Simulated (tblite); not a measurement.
# C3H7NSi (SMILES [SiH3]NC1C=C1): GFN2-xTB

We compute a geometry optimisation of C3H7NSi. 

Program for the calculation: tblite 0.8.0.

21 further runs of the same task are left out: 21 set aside as unsound or not needed.

### Step 1. The system as given

C3H7NSi: 12 atoms, total charge 0, spin state singlet. SMILES: `[SiH3]NC1C=C1`. The shape is that of a GFN2-xTB optimisation. This is one conformer, not always the lowest. The run starts from this shape.

Bond lengths: Si1–N2 1.718 Å, N2–C3 1.431 Å, C3–C4 1.487 Å, C3–C5 1.501 Å, C4–C5 1.304 Å, Si1–H6 1.461 Å, Si1–H7 1.473 Å, Si1–H8 1.463 Å, N2–H9 1.009 Å, C3–H10 1.090 Å, C4–H11 1.063 Å, C5–H12 1.063 Å. Some angles: Si1–N2–C3 124.5°, N2–C3–C4 120.5°, N2–C3–C5 121.8°, C4–C3–C5 51.7°, C3–C4–C5 64.7°, C3–C5–C4 63.6°, Si1–N2–H9 117.7°, C3–N2–H9 111.7°, N2–Si1–H6 103.9°, N2–Si1–H7 115.4°.

### Step 2. A structure relaxation at GFN2-xTB

molecule.xyz

```xyz
12

Si    -1.451070     0.362380     0.830610
N      0.232090     0.078080     1.025220
C      1.101150    -0.387270    -0.011950
C      0.542990    -0.875750    -1.300520
C      1.153000     0.274910    -1.358240
H     -1.894760     0.766740     2.162520
H     -1.807220     1.405160    -0.146810
H     -2.054320    -0.898080     0.396930
H      0.726880     0.638040     1.703980
H      2.003310    -0.841710     0.396270
H     -0.007620    -1.648200    -1.779340
H      1.455550     1.125710    -1.918690
```

script.py

```python
import json
import numpy as np
from tblite.interface import Calculator
from tblite.interface import symbols_to_numbers
from scipy.optimize import minimize

symbols = list(map(str, np.loadtxt("molecule.xyz", skiprows=2, usecols=0, dtype=str, ndmin=1)))
numbers = np.array(symbols_to_numbers(symbols))
positions = np.loadtxt("molecule.xyz", skiprows=2, usecols=(1, 2, 3), ndmin=2) / 0.52917721

calc = Calculator("GFN2-xTB", numbers, positions, charge=0, uhf=0)
calc.set("verbosity", 0)
calc.set("accuracy", 0.01)
last, frames, energies, grads = [None], [], [], []

def fun(x):
    calc.update(x.reshape(-1, 3))
    last[0] = calc.singlepoint(last[0])
    return float(last[0].get('energy')), last[0].get('gradient').ravel()

def show(x):
    e, g = fun(x)
    frames.append(x.reshape(-1, 3).tolist())
    energies.append(e)
    grads.append(g.reshape(-1, 3).tolist())
    print(f"{len(energies) - 1:4d} {e:16.9f} {np.abs(g).max():12.3e} {np.linalg.norm(g):12.3e}")

print("step      energy/Eh       max grad     grad norm")
show(positions.ravel())
opt = minimize(fun, positions.ravel(), jac=True, method="BFGS", callback=show, options={"gtol": 3e-05, "maxiter": 500})
print("converged:", opt.success, "-", opt.message)
fun(opt.x)
wfn = last[0]
final = opt.x.reshape(-1, 3)
print("final geometry (angstrom)")
for s, p in zip(symbols, final * 0.529177210903):
    print(f"{s:<2} {p[0]:12.6f} {p[1]:12.6f} {p[2]:12.6f}")
print(f"total energy: {wfn.get('energy'):.8f} Eh")
eps = np.atleast_2d(wfn.get("orbital-energies")) * 27.211386
occ = np.atleast_2d(wfn.get("orbital-occupations"))
filled = occ.sum(axis=0) if eps.shape[0] == 1 else occ[0]
homo = np.nonzero(filled > 0.5)[0].max()
print(f"HOMO {eps[0, homo]:.4f} eV")
if homo + 1 < eps.shape[1]:
    print(f"LUMO {eps[0, homo + 1]:.4f} eV, gap {eps[0, homo + 1] - eps[0, homo]:.4f} eV")
mu = wfn.get("dipole") * 2.541746
print(f"|mu|: {np.linalg.norm(mu):.4f} D, components " + " ".join(f"{c:.4f}" for c in mu))
q = wfn.get("charges")
print("Charges:", " ".join(f"{s}{i + 1}={c:+.4f}" for i, (s, c) in enumerate(zip(symbols, q))))
out = {k: np.asarray(wfn.get(k)).tolist() for k in ("energy", "gradient", "charges", "dipole", "orbital-energies", "orbital-occupations")}
out.update(symbols=symbols, positions=(positions * 0.529177210903).tolist(), final=final.tolist(), frames=frames, step_energies=energies, grads=grads, success=bool(opt.success))
json.dump(out, open("results.json", "w"))
```

Run with:

```bash
$ python script.py
```

The log of the run:

```text
step      energy/Eh       max grad     grad norm
   0    -14.561741388    1.953e-04    3.927e-04
   1    -14.561741496    1.344e-04    2.697e-04
   2    -14.561741605    1.225e-04    2.417e-04
   3    -14.561741681    9.251e-05    2.265e-04
   4    -14.561741763    7.832e-05    1.721e-04
   5    -14.561741801    5.592e-05    1.394e-04
   6    -14.561741833    4.428e-05    1.184e-04
   7    -14.561741854    4.502e-05    1.054e-04
   8    -14.561741872    4.082e-05    9.474e-05
   9    -14.561741886    3.622e-05    8.391e-05
  10    -14.561741897    3.277e-05    6.625e-05
  11    -14.561741902    2.119e-05    4.707e-05
converged: True - Optimization terminated successfully.
final geometry (angstrom)
Si    -1.451216     0.362214     0.830847
N      0.232136     0.078021     1.025076
C      1.101298    -0.387471    -0.011873
C      0.543711    -0.876205    -1.300609
C      1.153863     0.274214    -1.358546
H     -1.894827     0.767236     2.162556
H     -1.806977     1.404957    -0.146631
H     -2.054716    -0.898119     0.396719
H      0.726576     0.638009     1.703971
H      2.003806    -0.841270     0.396517
H     -0.008296    -1.647482    -1.779565
H      1.454621     1.125906    -1.918483
total energy: -14.56174190 Eh
HOMO -9.7026 eV
LUMO -5.9221 eV, gap 3.7805 eV
|mu|: 1.1716 D, components 0.8945 0.4385 -0.6166
Charges: Si1=+0.4626 N2=-0.3420 C3=+0.0520 C4=-0.0439 C5=-0.0539 H6=-0.1179 H7=-0.1115 H8=-0.1052 H9=+0.1412 H10=+0.0083 H11=+0.0555 H12=+0.0546
```

It took 1 s on 1 thread of Intel Xeon at 2.70GHz, shared host.

The path in brief:

| step | energy from the first frame kept (eV) | largest force (eV/Å) |
| --- | --- | --- |
| 0 | 0.0000 | 0.0124 |
| 1 | 0.0000 | 0.0092 |
| 2 | 0.0000 | 0.0063 |
| 3 | 0.0000 | 0.0052 |
| 4 | 0.0000 | 0.0044 |
| 5 | 0.0000 | 0.0034 |
| 6 | 0.0000 | 0.0031 |
| 7 | 0.0000 | 0.0033 |
| 8 | 0.0000 | 0.0025 |
| 9 | 0.0000 | 0.0023 |
| 10 | 0.0000 | 0.0019 |
| 11 | 0.0000 | 0.0012 |

After the run. Bond lengths: Si1–N2 1.718 Å, N2–C3 1.431 Å, C3–C4 1.487 Å, C3–C5 1.501 Å, C4–C5 1.303 Å, Si1–H6 1.461 Å, Si1–H7 1.473 Å, Si1–H8 1.463 Å, N2–H9 1.009 Å, C3–H10 1.090 Å, C4–H11 1.063 Å, C5–H12 1.063 Å. Some angles: Si1–N2–C3 124.5°, N2–C3–C4 120.5°, N2–C3–C5 121.9°, C4–C3–C5 51.7°, C3–C4–C5 64.7°, C3–C5–C4 63.6°, Si1–N2–H9 117.7°, C3–N2–H9 111.7°, N2–Si1–H6 103.9°, N2–Si1–H7 115.4°.

### Step 3. Outcome

Level: GFN2-xTB.

| quantity | value |
| --- | --- |
| total energy at the end | -14.56174 Eh |
| dipole moment | 1.17 D |
| HOMO energy | -9.70 eV |
| LUMO energy | -5.92 eV |
| HOMO–LUMO gap | 3.78 eV |

What this shows: At the final geometry: Bond lengths: Si1–N2 1.718 Å, N2–C3 1.431 Å, C3–C4 1.487 Å, C3–C5 1.501 Å, C4–C5 1.303 Å, Si1–H6 1.461 Å, Si1–H7 1.473 Å, Si1–H8 1.463 Å, N2–H9 1.009 Å, C3–H10 1.090 Å, C4–H11 1.063 Å, C5–H12 1.063 Å. Some angles: Si1–N2–C3 124.5°, N2–C3–C4 120.5°, N2–C3–C5 121.9°, C4–C3–C5 51.7°, C3–C4–C5 64.7°, C3–C5–C4 63.6°, Si1–N2–H9 117.7°, C3–N2–H9 111.7°, N2–Si1–H6 103.9°, N2–Si1–H7 115.4°. The optimisation took 11 steps and changed the energy by -0.000 eV. Mulliken charges run from -0.34 on N2 to +0.46 on Si1.
